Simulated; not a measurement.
# NaCa2: one candidate structure, part 4 of 4

Aim: relax NaCa2 from this start, AlB2 type (P6/mmm, No. 191), and see where it ends.

DFT PBE, scalar-relativistic, plane waves, PAW.

## (9) Relaxing cell and atoms (the lower structure)

Contents of input.yaml:

```yaml
crystal:
  lattice:
    - [3.7850422909, 0.0, 0.0]
    - [0.0, 5.9729316498, 0.0]
    - [-0.6829526546, 0.0, 10.8581695226]
  atoms:
    - { symbol: Na, position: [0.004694266, 0.75, 0.7496862988] }
    - { symbol: Na, position: [0.995305734, 0.25, 0.2503137012] }
    - { symbol: Ca, position: [0.2892640725, 0.25, 0.5841032592] }
    - { symbol: Ca, position: [0.2846442786, 0.75, 0.0844324098] }
    - { symbol: Ca, position: [0.7107359275, 0.75, 0.4158967408] }
    - { symbol: Ca, position: [0.7153557214, 0.25, 0.9155675902] }
basis:
  ecutwfc: 420
kpoints:
  mp_grid: { grid: [10, 6, 4] }
hamiltonian:
  xc: pbe
scf:
  occupations: { method: gaussian, width: 0.1 }
output:
  forces: true
  stress: true
  eigenvalues: true
  write_density: true
  write_potential: true
  elf: true
  volumetric_format: npy
relax:
  adjacent_minimum: "off"
  f_tol: 0.01
  max_steps: 80
  cell: { stress_tol: 0.05 }
```

The run is started by

```bash
> dft run input.yaml --threads 1 --pin off --max-ram 2560MiB --backend cpu --events-out ev --progress --plain --runs-dir out
```

The log of the run:

```text
Warning: RAYON_NUM_THREADS=1 ignored (pool sized by the plan → 1); use --threads N
Engine: dft, aarch64-unknown-linux-gnu
Pseudopotentials: kind: paw
Pseudopotential: Na, paw, valence charge 9, recommended cutoff 420 eV (normal), Na.paw
Pseudopotential: Ca, paw, valence charge 10, recommended cutoff 420 eV (normal), Ca.paw
Functional definition: PBE
  parameter kappa = 0.804
  parameter beta = 0.06672455060314922
  exchange = pbe_x(kappa = kappa, mu = beta*pi^2/3)
  correlation = pbe_c(beta = beta)
Crystal: 6 atoms, lattice volume = 245.479 Å³
Basis set: ecut = 420 eV, 4799 PW (Γ), exchange–correlation on 54×80×150 points (8 copies of the dense FFT grid, shifted against one another)
Bands: 35, of which v1, the nominal top of the filled ones, is band 29 counted from 1 (28 counted from 0)
Symmetry: 4 space group operations
Space group: P21/m (ITA 11), of the structure as read, at distance tolerance 6.3e-5 Å
k-points: 88 of 240
Non-local potential: Na, projectors of the file, l = 0: 3, l = 1: 2, l = 2: 1
Non-local potential: Ca, projectors of the file, l = 0: 3, l = 1: 2, l = 2: 2
PAW form: soft (Blöchl's): semilocal exchange-correlation on the pseudo side does not see the compensation charge
PAW one-centre angular grid: Na, 110 points (default); XC on 64 Gauss nodes
PAW one-centre angular grid: Ca, 110 points (default); XC on 64 Gauss nodes
Initial density: superposition of atomic densities (neutral atoms: chi_scale 0, normalization atom), corrected by the library's trained network
Initial wavefunctions: pseudopotential atomic-orbital guess
Functional: x = pbe(κ = 0.804, μ = 0.2195149727645171), c = pbe(β = 0.06672455060314922)
SCF iter   1: F=—  HF=-10239.846878 eV  |F-HF|=—  |Δ(HF+E_count)|=         —  Δρ=8.80e-4  dr2=2.60e-3  ethr=1.77e-3  ⟨swp⟩=9.8  Hψ=16668  notcnv=0
preconditioner: auto → Kerker (q_TF=auto, 2.145 Å⁻¹)  [metal: Δε(μ)=0.022 eV  Ē_g=2.053 eV  σ=0.100 eV  W_gap=0.12  n_scr=44 (ndim 8)  ℏωp=7.5 eV  f_vac=0.000  D(μ)=4.08/eV (n_scr^D=18)]
SCF iter   2: F=—  HF=-10239.847921 eV  |F-HF|=—  |Δ(HF+E_count)|=   1.04e-3  Δρ=5.61e-4  dr2=1.25e-3  ethr=4.48e-6  ⟨swp⟩=2.3  Hψ=6160  notcnv=0  defer=1
SCF iter   3: F=—  HF=-10239.848100 eV  |F-HF|=—  |Δ(HF+E_count)|=   1.80e-4  Δρ=1.53e-4  dr2=1.22e-4  ethr=2.16e-6  ⟨swp⟩=2.0  Hψ=3364  notcnv=0  defer=1
SCF iter   4: F=—  HF=-10239.848095 eV  |F-HF|=—  |Δ(HF+E_count)|=   5.35e-6  Δρ=4.67e-5  dr2=5.59e-6  ethr=2.10e-7  ⟨swp⟩=2.1  Hψ=3717  notcnv=0  defer=1
SCF iter   5: F=—  HF=-10239.847758 eV  |F-HF|=—  |Δ(HF+E_count)|=   3.37e-4  Δρ=1.48e-5  dr2=4.11e-7  ethr=9.65e-9  ⟨swp⟩=2.2  Hψ=5627  notcnv=0  defer=1
SCF iter   6: F=-10239.847758 eV  HF=-10239.847758 eV  |F-HF|=1.66e-8  |Δ(HF+E_count)|=   1.13e-8  Δρ=4.80e-6  dr2=6.80e-8  ethr=1.72e-10  ⟨swp⟩=13.7  Hψ=23589  notcnv=0
SCF 1 converged in 6 iterations: F = -10239.847758 eV  dr2 = 6.80e-8
relax step   1: F+E_penalty+E_count = -10239.84775776 eV  Δ(F+E_penalty+E_count) = +0.000e0 eV  max|allowed force component| = 1.081e-2 eV/Å  Δτ_max = 0.0000 Å  P = +0.025 GPa  Ω = 245.479 Å³  (6 SCF iters, dr2 threshold 1.00e-7 eV, accepted)
Crystal: 6 atoms, lattice volume = 245.603 Å³
Basis set: ecut = 420 eV, 4809 PW (Γ), exchange–correlation on 54×80×150 points (8 copies of the dense FFT grid, shifted against one another)
Initial density: handed on by an earlier stage of this run
Initial wavefunctions: those handed on with the density
iter 1 solved again at ethr=1.67e-7 eV; its pass at ethr=3.10e-3 eV (dr2=9.66e-5 eV) is discarded
SCF iter   1: F=—  HF=-10239.851039 eV  |F-HF|=—  |Δ(HF+E_count)|=         —  Δρ=1.03e-4  dr2=3.95e-5  ethr=1.67e-7  ⟨swp⟩=3.7  Hψ=18235  notcnv=0
preconditioner: auto → Kerker (q_TF=auto, 2.145 Å⁻¹)  [metal: Δε(μ)=0.004 eV  Ē_g=2.052 eV  σ=0.100 eV  W_gap=0.02  n_scr=44 (ndim 8)  ℏωp=7.5 eV  f_vac=0.000  D(μ)=3.95/eV (n_scr^D=16)]
SCF iter   2: F=—  HF=-10239.851011 eV  |F-HF|=—  |Δ(HF+E_count)|=   2.73e-5  Δρ=6.82e-5  dr2=1.84e-5  ethr=6.80e-8  ⟨swp⟩=1.0  Hψ=3080  notcnv=0
SCF iter   3: F=—  HF=-10239.851016 eV  |F-HF|=—  |Δ(HF+E_count)|=   4.53e-6  Δρ=1.50e-5  dr2=1.29e-6  ethr=3.17e-8  ⟨swp⟩=2.0  Hψ=3523  notcnv=0
SCF iter   4: F=-10239.851016 eV  HF=-10239.851016 eV  |F-HF|=3.92e-8  |Δ(HF+E_count)|=   8.03e-8  Δρ=4.72e-6  dr2=8.65e-8  ethr=3.85e-10  ⟨swp⟩=8.5  Hψ=19574  notcnv=0
SCF 2 converged in 4 iterations: F = -10239.851016 eV  dr2 = 8.65e-8
relax step   2: F+E_penalty+E_count = -10239.85101568 eV  Δ(F+E_penalty+E_count) = -3.258e-3 eV  max|allowed force component| = 8.444e-3 eV/Å  Δτ_max = 0.0046 Å  P = +0.011 GPa  Ω = 245.603 Å³  energy of the carried Pulay correction = -3.874e-6 eV  (4 SCF iters, dr2 threshold 2.23e-7 eV, accepted)
Crystal: 6 atoms, lattice volume = 245.626 Å³
Basis set: ecut = 420 eV, 4807 PW (Γ), exchange–correlation on 54×80×150 points (8 copies of the dense FFT grid, shifted against one another)
iter 1 solved again at ethr=1.51e-6 eV; its pass at ethr=3.10e-3 eV (dr2=8.78e-4 eV) is discarded
SCF iter   1: F=—  HF=-10239.857363 eV  |F-HF|=—  |Δ(HF+E_count)|=         —  Δρ=4.20e-4  dr2=8.59e-4  ethr=1.51e-6  ⟨swp⟩=3.2  Hψ=19521  notcnv=0
preconditioner: auto → Kerker (q_TF=auto, 2.145 Å⁻¹)  [metal: Δε(μ)=0.012 eV  Ē_g=2.051 eV  σ=0.100 eV  W_gap=0.07  n_scr=44 (ndim 8)  ℏωp=7.5 eV  f_vac=0.000  D(μ)=3.67/eV (n_scr^D=14)]
SCF iter   2: F=—  HF=-10239.857452 eV  |F-HF|=—  |Δ(HF+E_count)|=   8.87e-5  Δρ=2.86e-4  dr2=3.74e-4  ethr=1.48e-6  ⟨swp⟩=1.0  Hψ=3080  notcnv=0
SCF iter   3: F=—  HF=-10239.857522 eV  |F-HF|=—  |Δ(HF+E_count)|=   7.01e-5  Δρ=7.19e-5  dr2=2.89e-5  ethr=6.45e-7  ⟨swp⟩=1.5  Hψ=3153  notcnv=0
SCF iter   4: F=—  HF=-10239.857194 eV  |F-HF|=—  |Δ(HF+E_count)|=   3.27e-4  Δρ=2.45e-5  dr2=2.57e-6  ethr=4.98e-8  ⟨swp⟩=2.0  Hψ=3507  notcnv=0
SCF iter   5: F=-10239.857194 eV  HF=-10239.857194 eV  |F-HF|=1.60e-8  |Δ(HF+E_count)|=   6.35e-8  Δρ=5.22e-6  dr2=9.05e-8  ethr=1.65e-10  ⟨swp⟩=9.7  Hψ=21308  notcnv=0
SCF 3 converged in 5 iterations: F = -10239.857194 eV  dr2 = 9.05e-8
relax step   3: F+E_penalty+E_count = -10239.85719434 eV  Δ(F+E_penalty+E_count) = -6.179e-3 eV  max|allowed force component| = 1.056e-2 eV/Å  Δτ_max = 0.0178 Å  P = -0.005 GPa  Ω = 245.626 Å³  energy of the carried Pulay correction = -4.577e-6 eV  (5 SCF iters, dr2 threshold 9.58e-8 eV, accepted)
Crystal: 6 atoms, lattice volume = 245.558 Å³
Basis set: ecut = 420 eV, 4795 PW (Γ), exchange–correlation on 54×80×150 points (8 copies of the dense FFT grid, shifted against one another)
iter 1 solved again at ethr=4.60e-7 eV; its pass at ethr=3.10e-3 eV (dr2=2.67e-4 eV) is discarded
SCF iter   1: F=—  HF=-10239.860403 eV  |F-HF|=—  |Δ(HF+E_count)|=         —  Δρ=2.79e-4  dr2=2.65e-4  ethr=4.60e-7  ⟨swp⟩=3.4  Hψ=19829  notcnv=0
preconditioner: auto → Kerker (q_TF=auto, 2.145 Å⁻¹)  [metal: Δε(μ)=0.029 eV  Ē_g=2.053 eV  σ=0.100 eV  W_gap=0.16  n_scr=44 (ndim 8)  ℏωp=7.5 eV  f_vac=0.000  D(μ)=3.70/eV (n_scr^D=14)]
SCF iter   2: F=—  HF=-10239.860449 eV  |F-HF|=—  |Δ(HF+E_count)|=   4.58e-5  Δρ=1.89e-4  dr2=1.36e-4  ethr=4.57e-7  ⟨swp⟩=1.0  Hψ=3080  notcnv=0
SCF iter   3: F=—  HF=-10239.860493 eV  |F-HF|=—  |Δ(HF+E_count)|=   4.43e-5  Δρ=4.47e-5  dr2=1.09e-5  ethr=2.34e-7  ⟨swp⟩=2.0  Hψ=3512  notcnv=0
SCF iter   4: F=—  HF=-10239.860198 eV  |F-HF|=—  |Δ(HF+E_count)|=   2.95e-4  Δρ=1.57e-5  dr2=7.16e-7  ethr=1.88e-8  ⟨swp⟩=2.2  Hψ=3655  notcnv=0
SCF iter   5: F=-10239.860198 eV  HF=-10239.860198 eV  |F-HF|=1.10e-8  |Δ(HF+E_count)|=   6.94e-9  Δρ=3.65e-6  dr2=3.18e-8  ethr=1.29e-10  ⟨swp⟩=8.4  Hψ=20914  notcnv=0
SCF 4 converged in 5 iterations: F = -10239.860198 eV  dr2 = 3.18e-8
relax step   4: F+E_penalty+E_count = -10239.86019845 eV  Δ(F+E_penalty+E_count) = -3.004e-3 eV  max|allowed force component| = 2.566e-3 eV/Å  Δτ_max = 0.0108 Å  P = -0.003 GPa  Ω = 245.558 Å³  energy of the carried Pulay correction = -2.471e-6 eV  (5 SCF iters, dr2 threshold 7.50e-8 eV, accepted)
Crystal: 6 atoms, lattice volume = 245.512 Å³
Basis set: ecut = 420 eV, 4797 PW (Γ), exchange–correlation on 54×80×150 points (8 copies of the dense FFT grid, shifted against one another)
iter 1 solved again at ethr=1.96e-7 eV; its pass at ethr=3.10e-3 eV (dr2=1.14e-4 eV) is discarded
SCF iter   1: F=—  HF=-10239.860498 eV  |F-HF|=—  |Δ(HF+E_count)|=         —  Δρ=9.14e-5  dr2=6.47e-5  ethr=1.96e-7  ⟨swp⟩=3.7  Hψ=16613  notcnv=0
preconditioner: auto → Kerker (q_TF=auto, 2.145 Å⁻¹)  [metal: Δε(μ)=0.008 eV  Ē_g=2.050 eV  σ=0.100 eV  W_gap=0.04  n_scr=44 (ndim 8)  ℏωp=7.5 eV  f_vac=0.000  D(μ)=3.68/eV (n_scr^D=14)]
SCF iter   2: F=—  HF=-10239.860518 eV  |F-HF|=—  |Δ(HF+E_count)|=   2.04e-5  Δρ=5.65e-5  dr2=2.39e-5  ethr=1.12e-7  ⟨swp⟩=1.0  Hψ=3084  notcnv=0
SCF iter   3: F=—  HF=-10239.860513 eV  |F-HF|=—  |Δ(HF+E_count)|=   4.89e-6  Δρ=1.10e-5  dr2=9.13e-7  ethr=4.13e-8  ⟨swp⟩=2.0  Hψ=3483  notcnv=0
SCF iter   4: F=—  HF=-10239.860202 eV  |F-HF|=—  |Δ(HF+E_count)|=   3.11e-4  Δρ=4.65e-6  dr2=1.16e-7  ethr=1.57e-9  ⟨swp⟩=2.0  Hψ=3500  notcnv=0
SCF iter   5: F=—  HF=-10239.860202 eV  |F-HF|=—  |Δ(HF+E_count)|=   1.61e-8  Δρ=1.26e-6  dr2=7.37e-9  ethr=2.01e-10  ⟨swp⟩=2.8  Hψ=4739  notcnv=0
SCF iter   6: F=—  HF=-10239.860202 eV  |F-HF|=—  |Δ(HF+E_count)|=   1.79e-9  Δρ=3.55e-7  dr2=4.83e-10  ethr=1.27e-11  ⟨swp⟩=2.0  Hψ=4635  notcnv=0
SCF iter   7: F=-10239.860202 eV  HF=-10239.860202 eV  |F-HF|=2.55e-11  |Δ(HF+E_count)|=  1.82e-12  Δρ=2.01e-7  dr2=5.28e-11  ethr=1.00e-12  ⟨swp⟩=7.4  Hψ=14618  notcnv=0
SCF 5 converged in 7 iterations: F = -10239.860202 eV  dr2 = 5.28e-11
relax step   5: F+E_penalty+E_count = -10239.86020225 eV  Δ(F+E_penalty+E_count) = -3.797e-6 eV  max|allowed force component| = 5.455e-3 eV/Å  Δτ_max = 0.0064 Å  P = +0.001 GPa  Ω = 245.512 Å³  energy of the carried Pulay correction = -1.031e-6 eV  (7 SCF iters, accepted)
Basis set: ecut = 420 eV, 4797 PW (Γ), exchange–correlation on 54×90×144 points (8 copies of the dense FFT grid, shifted against one another)
Initial wavefunctions: pseudopotential atomic-orbital guess (no wavefunctions were taken with the density)
iter 1 solved again at ethr=1.33e-7 eV; its pass at ethr=3.10e-3 eV (dr2=7.72e-5 eV) is discarded
SCF iter   1: F=—  HF=-10239.859754 eV  |F-HF|=—  |Δ(HF+E_count)|=         —  Δρ=1.71e-4  dr2=1.79e-6  ethr=1.33e-7  ⟨swp⟩=4.3  Hψ=24457  notcnv=0
preconditioner: auto → Kerker (q_TF=auto, 2.145 Å⁻¹)  [metal: Δε(μ)=0.007 eV  Ē_g=2.050 eV  σ=0.100 eV  W_gap=0.04  n_scr=44 (ndim 8)  ℏωp=7.5 eV  f_vac=0.000  D(μ)=3.68/eV (n_scr^D=14)]
SCF iter   2: F=—  HF=-10239.860032 eV  |F-HF|=—  |Δ(HF+E_count)|=   2.78e-4  Δρ=8.64e-5  dr2=4.43e-7  ethr=3.09e-9  ⟨swp⟩=2.0  Hψ=5659  notcnv=0
SCF iter   3: F=—  HF=-10239.860181 eV  |F-HF|=—  |Δ(HF+E_count)|=   1.49e-4  Δρ=3.86e-6  dr2=1.43e-8  ethr=7.63e-10  ⟨swp⟩=2.0  Hψ=5700  notcnv=0
SCF iter   4: F=—  HF=-10239.860181 eV  |F-HF|=—  |Δ(HF+E_count)|=   2.13e-7  Δρ=1.40e-6  dr2=9.91e-9  ethr=2.47e-11  ⟨swp⟩=2.0  Hψ=5636  notcnv=0
SCF iter   5: F=—  HF=-10239.860181 eV  |F-HF|=—  |Δ(HF+E_count)|=   1.48e-8  Δρ=4.50e-7  dr2=4.04e-10  ethr=1.71e-11  ⟨swp⟩=2.0  Hψ=3537  notcnv=0
SCF iter   6: F=-10239.860181 eV  HF=-10239.860181 eV  |F-HF|=3.64e-11  |Δ(HF+E_count)|=   1.94e-9  Δρ=1.04e-7  dr2=5.90e-11  ethr=1.00e-12  ⟨swp⟩=8.0  Hψ=13909  notcnv=0
SCF 6 converged in 6 iterations: F = -10239.860181 eV  dr2 = 5.90e-11
relax step   6: F+E_penalty+E_count = -10239.86018129 eV  Δ(F+E_penalty+E_count) = +2.096e-5 eV  max|allowed force component| = 5.452e-3 eV/Å  Δτ_max = 0.0000 Å  P = +0.001 GPa  Ω = 245.512 Å³  stress off target by 1.08e-2 GPa  SCF on the basis re-selected at this cell (its energy is not comparable with the rows above)  (6 SCF iters)
basis re-selected at this cell: Δ(F+E_penalty+E_count) = +2.096e-5 eV, ΔP = -0.000 GPa vs the last step (what re-selecting the basis moved, of the pressure what is left beyond the Pulay correction that the steps carried, after the strain that the cell walked since its last selection, with what the two solves' SCF thresholds leave and, on support functions, any second-order correction that the steps lacked; it is no measure of the basis error at this ecutwfc). The dense FFT grid was sized anew with the basis: this SCF ran on 27×45×72 points, the steps before it on 27×40×75, so part of this shift can come from that change (see relax.cell in the input reference). This SCF's stress stands 1.08e-2 GPa from its target on what of the cell is left free (relax.cell.stress_tol is 5.00e-2 GPa) and its largest allowed force component is 5.45e-3 eV/Å (relax.f_tol is 1.00e-2 eV/Å): within both
SCF converged after 6 iterations
Free energy (F): -10239.860181 eV
Harris-Foulkes:  -10239.860181 eV  (|F-HF|=3.64e-11)
Internal energy: -10239.841781 eV  (E = F + TS)
E sigma→0 (E₀):  -10239.850981 eV
Entropy (-TS):   -0.018400 eV (-3.067 meV/atom)
Fermi energy:    3.946547 eV
--- Per-component energies (eV) ---
  E_band       = -1184.952609
  E_kinetic    = 1341.331057
  E_local      = -6304.630656  (includes V_loc(G=0)·N_el)
  E_nonlocal   = 485.105494
  E_hartree    = 2203.081300
  E_xc         = -619.738808
  E_vxc        = -775.360060  (∫ρ·V_xc dr)
  E_paw        = -3959.201788  (= ΣΔE_a)
  E_vpaw       = -337.561063  (= ΣTr[D̂ρ^β])
  E_aug_tail   = -0.000085  (compensation charges beyond the density's cutoff)
  E_ewald      = -3385.788295
  E_smearing   = -0.018400  (= −TS)
  E_closure    = 0.000000  (closes the sum)
  Σ components = -10239.860181   (vs F -10239.860181, Δ=0.00e0)
--- Forces (eV/Å), atoms counted from 1 ---
  atom   1  Na     0.00008562    -0.00000000     0.00071048
  atom   2  Na    -0.00008562     0.00000000    -0.00071048
  atom   3  Ca     0.00444043     0.00000000    -0.00326042
  atom   4  Ca     0.00545239     0.00000000    -0.00400215
  atom   5  Ca    -0.00444043    -0.00000000     0.00326042
  atom   6  Ca    -0.00545239    -0.00000000     0.00400215
  max |Σ_I F_I| component: 8.67e-19 eV/Å
--- Stress (GPa, compression-positive) ---
        0.005296       0.000000       0.000367
        0.000000      -0.010756       0.000000
        0.000367       0.000000       0.007756
  P = ⅓ Tr σ = 0.0008 GPa (0.008 kbar)
--- Band table (eV; the first three rows and the last of 88) ---
  k-point 0: bands = ["-48.5484", "-48.5484", "-38.3639", "-38.3602", "-38.3572", "-38.3534", "-20.4783", "-20.4781", "-20.4768", "-20.4766", "-20.4575", "-20.4574", "-19.3815", "-19.3767", "-19.3750", "-19.3618", "-19.3325", "-19.3194", "-19.3168", "-19.3143", "-19.2929", "-19.2845", "-19.2770", "-19.2698", "0.0909", "1.3216", "1.6887", "3.4750", "4.1356", "4.1724", "4.3054", "4.3374", "4.6528", "4.6743", "5.3233"]
  k-point 1: bands = ["-48.5484", "-48.5484", "-38.3637", "-38.3610", "-38.3564", "-38.3537", "-20.4783", "-20.4782", "-20.4768", "-20.4766", "-20.4574", "-20.4574", "-19.3809", "-19.3774", "-19.3734", "-19.3642", "-19.3297", "-19.3189", "-19.3187", "-19.3149", "-19.2920", "-19.2863", "-19.2754", "-19.2705", "0.1825", "0.8850", "2.2446", "3.5520", "3.7529", "4.0688", "4.1863", "4.2931", "4.7716", "4.8533", "5.2177"]
  k-point 2: bands = ["-48.5484", "-48.5484", "-38.3632", "-38.3618", "-38.3556", "-38.3542", "-20.4782", "-20.4782", "-20.4767", "-20.4767", "-20.4574", "-20.4574", "-19.3797", "-19.3786", "-19.3694", "-19.3689", "-19.3242", "-19.3238", "-19.3176", "-19.3159", "-19.2901", "-19.2888", "-19.2733", "-19.2718", "0.4522", "0.4534", "3.0127", "3.0141", "3.7671", "3.7687", "4.2281", "4.2284", "4.9822", "4.9853", "5.0961"]
  k-point 87: bands = ["-48.5479", "-48.5479", "-38.3533", "-38.3533", "-38.3512", "-38.3512", "-20.4764", "-20.4764", "-20.4754", "-20.4754", "-20.4731", "-20.4731", "-19.3894", "-19.3894", "-19.3870", "-19.3870", "-19.3497", "-19.3497", "-19.3298", "-19.3298", "-19.3243", "-19.3243", "-19.3215", "-19.3215", "3.4409", "3.4409", "3.4805", "3.4805", "4.0126", "4.0126", "4.0374", "4.0374", "4.5146", "4.5146", "4.8355"]
--- Relaxed structure (5 steps of the walk, 5 accepted, 1 SCFs on fresh bases) ---
  F+E_penalty+E_count = -10239.86018129 eV   max|allowed force component| = 5.452e-3 eV/Å   (the final SCF, on the basis selected at the relaxed cell)
  cell:  # Å, volume = 245.5122 Å³
    - [3.7998158898206573, 0.0, 0.11192662018510492]
    - [0.0, 6.082371099457198, 0.0]
    - [-0.36453387487902184, 0.0, 10.612029993646116]
  atoms:
    - { symbol: Na, position: [0.0012193514448754078, 0.7499999999999999, 0.7499736129973222] }
    - { symbol: Na, position: [0.9987806485551247, 0.24999999999999994, 0.2500263870026779] }
    - { symbol: Ca, position: [0.2834440017445481, 0.24999999999999994, 0.5836330577913561] }
    - { symbol: Ca, position: [0.28324568354622204, 0.7499999999999999, 0.08388611692474399] }
    - { symbol: Ca, position: [0.7165559982554518, 0.7499999999999999, 0.41636694220864373] }
    - { symbol: Ca, position: [0.7167543164537781, 0.24999999999999994, 0.916113883075256] }
```

Wall time 3.1 min (1 thread of Arm Neoverse V2, shared host); peak memory 0.78 GiB.

Relaxation path:

| step | E - E(step 1) (eV/cell) | largest force component (eV/Å) | pressure (GPa) | volume (Å³) |
| --- | --- | --- | --- | --- |
| 1 | 0.0000 | 0.0108 | 0.02 | 245.48 |
| 2 | -0.0033 | 0.0084 | 0.01 | 245.60 |
| 3 | -0.0094 | 0.0106 | -0.01 | 245.63 |
| 4 | -0.0124 | 0.0026 | 0.00 | 245.56 |
| 5 | -0.0124 | 0.0055 | 0.00 | 245.51 |
| 6 | -0.0124 | 0.0055 | 0.00 | 245.51 |

Step 1 is the start. Step 6 repeats the geometry before it on a plane-wave basis chosen anew for that cell, so its energy need not be comparable with the rows above.

|  | before | after | change |
| --- | --- | --- | --- |
| a (Å) | 3.785 | 3.801 | +0.4 % |
| b (Å) | 5.973 | 6.082 | +1.8 % |
| c (Å) | 10.880 | 10.618 | -2.4 % |
| β (°) | 93.60 | 90.28 | -3.5 % |
| volume (Å³/atom) | 40.91 | 40.92 | 0.0 % |
| shortest distance (Å) | 3.683 | 3.679 | -0.1 % |
| space group (0.01 Å) | P2_1/m | P2_1/m | same |

The run keeps the 4 symmetry operations of the start, so it could not have lowered the symmetry.

Density in a lattice plane of the grid's cell (edges 3.80 and 10.62 Å, at 0.250 of the third edge), which holds Na and Ca.

Ten even steps from '0' (0.03 e/Å³) to '9' (19.20 e/Å³):
```
00000120
00000231
00000000
00000000
00000000
00000000
00000000
01320000
00210000
00000000
00000000
00000000
00000000
20000000
92000002
20000000
00000000
00000000
00000000
00000000
```
Columns run along the first of these edges and rows up along the second, over one cell in 8 and 20 even steps from the bottom left corner. Atoms in the plane (fractional): Na at (1.00, 0.25), Ca at (0.28, 0.58), Ca at (0.72, 0.92).

ELF in the same plane.

Ten even steps from '0' (0.03) to '9' (0.86):
```
11406999
21408999
03502896
26630000
55333335
20000366
06982053
29998041
19996041
02750154
30001466
33344554
00045400
65014105
26003006
65014105
00045400
34554433
36641000
04510572
```
Columns run along the first of these edges and rows up along the second, over one cell in 8 and 20 even steps from the bottom left corner. Atoms in the plane (fractional): Na at (1.00, 0.25), Ca at (0.28, 0.58), Ca at (0.72, 0.92).

Both are smooth fields of the valence electrons: close to the nuclei they are not physical.

The highest ELF values outside the cores: 0.62 between the atoms, 2.2 Å from Ca.

## (10) Variant: occupations.width 0.3

Contents of input.yaml:

```yaml
crystal:
  lattice:
    - [3.7998158898, 0.0, 0.1119266202]
    - [0.0, 6.0823710995, 0.0]
    - [-0.3645338749, 0.0, 10.6120299936]
  atoms:
    - { symbol: Na, position: [0.0012193514, 0.75, 0.749973613] }
    - { symbol: Na, position: [0.9987806486, 0.25, 0.250026387] }
    - { symbol: Ca, position: [0.2834440017, 0.25, 0.5836330578] }
    - { symbol: Ca, position: [0.2832456835, 0.75, 0.0838861169] }
    - { symbol: Ca, position: [0.7165559983, 0.75, 0.4163669422] }
    - { symbol: Ca, position: [0.7167543165, 0.25, 0.9161138831] }
basis:
  ecutwfc: 420
kpoints:
  mp_grid: { grid: [10, 6, 4] }
hamiltonian:
  xc: pbe
scf:
  occupations: { method: gaussian, width: 0.3 }
output:
  forces: true
  eigenvalues: true
  stress: true
```

The run is started by

```bash
> dft run input.yaml --threads 1 --pin off --max-ram 2560MiB --backend cpu --events-out ev --progress --plain --runs-dir out
```

The log of the run (excerpt; [...] marks lines left out):

```text
Warning: RAYON_NUM_THREADS=1 ignored (pool sized by the plan → 1); use --threads N
[...]
[... 4 set-up lines as earlier in the session ...]
[...]
Crystal: 6 atoms, lattice volume = 245.512 Å³
[...]
  atom   3  Ca     0.00861105    -0.00000000    -0.00522329
  atom   4  Ca     0.00958167    -0.00000000    -0.00592962
  atom   5  Ca    -0.00861105     0.00000000     0.00522329
  atom   6  Ca    -0.00958167     0.00000000     0.00592962
[...]
--- Stress (GPa, compression-positive) ---
        0.092336       0.000000      -0.004851
        0.000000       0.054070      -0.000000
       -0.004851      -0.000000       0.001672
  P = ⅓ Tr σ = 0.0494 GPa (0.494 kbar)
--- Band table (eV; the first three rows and the last of 88) ---
[...]
```

Wall time 39 s (1 thread of Arm Neoverse V2, shared host); peak memory 0.79 GiB.

| run | ending | energy change | pressure (GPa) | gap (eV) | force (eV/Å) | cycles | time |
| --- | --- | --- | --- | --- | --- | --- | --- |
| step 9 | converged | 0 | 0.0 | 0.00 | 0.01 | - | 3.1 min |
| variant | converged | +2.6 meV/atom (σ→0) | 0.0 | 0.00 | 0.01 | 6 | 39 s |

Changing the smearing moves the energy by +2.6 meV/atom (σ→0 values).

## (11) Ranking

What follows sums up all 4 parts.

Formation energies count from the elements, computed with the same settings in runs not shown here.

| candidate | start | space group at the end | atoms | volume (Å³/atom) | energy above the lowest (meV/atom) | gap on the mesh (eV) | formation energy (eV/atom) |
| --- | --- | --- | --- | --- | --- | --- | --- |
| A' | from a rattle test | P2_1/m | 6 | 40.92 | 0.0 | 0.00 | +0.071 |
| A | AlB2 type (P6/mmm, No. 191) | P6/mmm | 3 | 41.91 | 96.7 | 0.00 | +0.168 |

**Reading.** The lowest is A', in P2_1/m; A follows 97 meV/atom higher. The ranking holds among these candidates alone. The lowest formation energy here, +0.07 eV/atom, is positive, so the elements lie lower than the structures tried; another structure of the compound can lie lower.
